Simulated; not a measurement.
Geometry optimisation, DFT LDA, scalar-relativistic, plane waves, PAW.

Input file:

```yaml
crystal:
  lattice:
    - [5.708419, 0.0, 0.0]
    - [1.779587, 5.42394, 0.0]
    - [0.0, 0.0, 17.027074]
  atoms:
    - { symbol: Sn, position: [0.0, 0.0, 0.05873] }
    - { symbol: Sn, position: [0.38117085, 0.38117083, 0.12652476] }
    - { symbol: O, position: [0.16018585, 0.16018584, 0.14152096] }
    - { symbol: O, position: [0.07587083, 0.6864708, 0.12652476] }
    - { symbol: O, position: [0.60215585, 0.60215582, 0.11152856] }
    - { symbol: O, position: [0.68647087, 0.07587085, 0.12652476] }
    - { symbol: Sn, position: [0.7623417, 0.76234165, 0.19431952] }
    - { symbol: Sn, position: [0.14351257, 0.14351256, 0.26211429] }
    - { symbol: O, position: [0.92252755, 0.92252749, 0.27711049] }
    - { symbol: O, position: [0.83821257, 0.44881254, 0.26211429] }
    - { symbol: O, position: [0.36449757, 0.36449755, 0.24711808] }
    - { symbol: O, position: [0.44881255, 0.83821251, 0.26211429] }
    - { symbol: Sn, position: [0.52468342, 0.52468339, 0.32990905] }
    - { symbol: Sn, position: [0.90585427, 0.90585421, 0.39770381] }
    - { symbol: O, position: [0.68486926, 0.68486922, 0.41270001] }
    - { symbol: O, position: [0.60055429, 0.21115427, 0.39770381] }
    - { symbol: O, position: [0.12683929, 0.12683928, 0.38270761] }
    - { symbol: O, position: [0.21115426, 0.60055424, 0.39770381] }
    - { symbol: Cl, position: [0.4707543, 0.00762095, 0.44030311] }
    - { symbol: Cl, position: [0.49885932, -0.50114068, 0.47377921] }
basis:
  ecutwfc: 420.0
kpoints:
  mp_grid: { grid: [3, 3, 1] }
hamiltonian:
  xc: lda
  pseudopotentials: { kind: paw, paw: { folder: soft_1 } }
scf:
  occupations: { method: gaussian, width: 0.05 }
  lower_state_search: "off"
relax:
  f_tol: 0.03
  max_steps: 60
  adjacent_minimum: "off"
  constraints: [{ sites: [0, 1, 2, 3, 4, 5] }]
output:
  write_density: true
  write_potential: true
  elf: true
  volumetric_format: npy
```

Run as:

```bash
$ dft run input.yaml --threads 4 --pin off --max-ram 10240MiB --backend cpu --events-out ev --progress --plain --runs-dir out
```

Q: Where does it end, and by what steps?

A: It converged. Limits of this set-up: coarse k mesh, thin slab, slab without dipole correction, no dispersion correction for a molecule that may bind weakly, PAW files made for another functional, a typed lattice constant that wasn't relaxed here. After 16 steps the energy has fallen by 7.997 eV; Cl20 moved furthest, 1.73 Å. Parted: Sn13–Cl20 (2.46 → 3.35 Å), O15–Cl19 (1.92 → 3.13 Å). Joined: Sn14–Cl20 (3.69 → 2.81 Å).

```csv
step,energy less start (eV),largest force component (eV/Å),accepted
0,0.0000,7.784,yes
1,-2.5644,5.002,yes
2,-4.4118,2.582,yes
3,-5.5316,1.127,yes
4,-6.0169,0.895,yes
5,-6.3001,0.938,yes
6,-6.5354,0.738,yes
7,-6.7770,0.968,yes
8,-7.0455,1.629,yes
9,-7.3489,2.248,yes
10,-7.6781,1.936,yes
11,-7.8723,0.791,yes
12,-7.9493,0.550,yes
13,-7.9750,0.433,yes
14,-7.9928,0.116,yes
15,-7.9918,0.196,no
16,-7.9970,0.026,yes
```

```xyz
20
Lattice="5.7084 0.0000 0.0000 1.7796 5.4239 0.0000 0.0000 0.0000 17.0271" Properties=species:S:1:pos:R:3
Sn 0.000 0.000 1.000
Sn 2.854 2.067 2.154
O 1.199 0.869 2.410
O 1.655 3.723 2.154
O 4.509 3.266 1.899
O 4.054 0.412 2.154
Sn 5.625 4.070 3.248
Sn 1.092 0.784 4.556
O 6.923 4.911 4.525
O 5.570 2.407 4.453
O 2.728 2.015 4.282
O 4.094 4.569 4.546
Sn 4.013 2.861 5.694
Sn 6.648 4.785 6.495
O 5.237 3.610 7.067
O 3.558 1.022 6.666
O 0.649 0.638 6.500
O 2.389 3.315 7.033
Cl 3.488 1.037 8.353
Cl 0.904 -1.427 8.551
```

Whether the end is a true minimum wasn't checked by a vibrational analysis.

Time of the run: 2.9 min on 4 threads of Arm Neoverse V1 (shared host), peak memory 1.4 GiB.
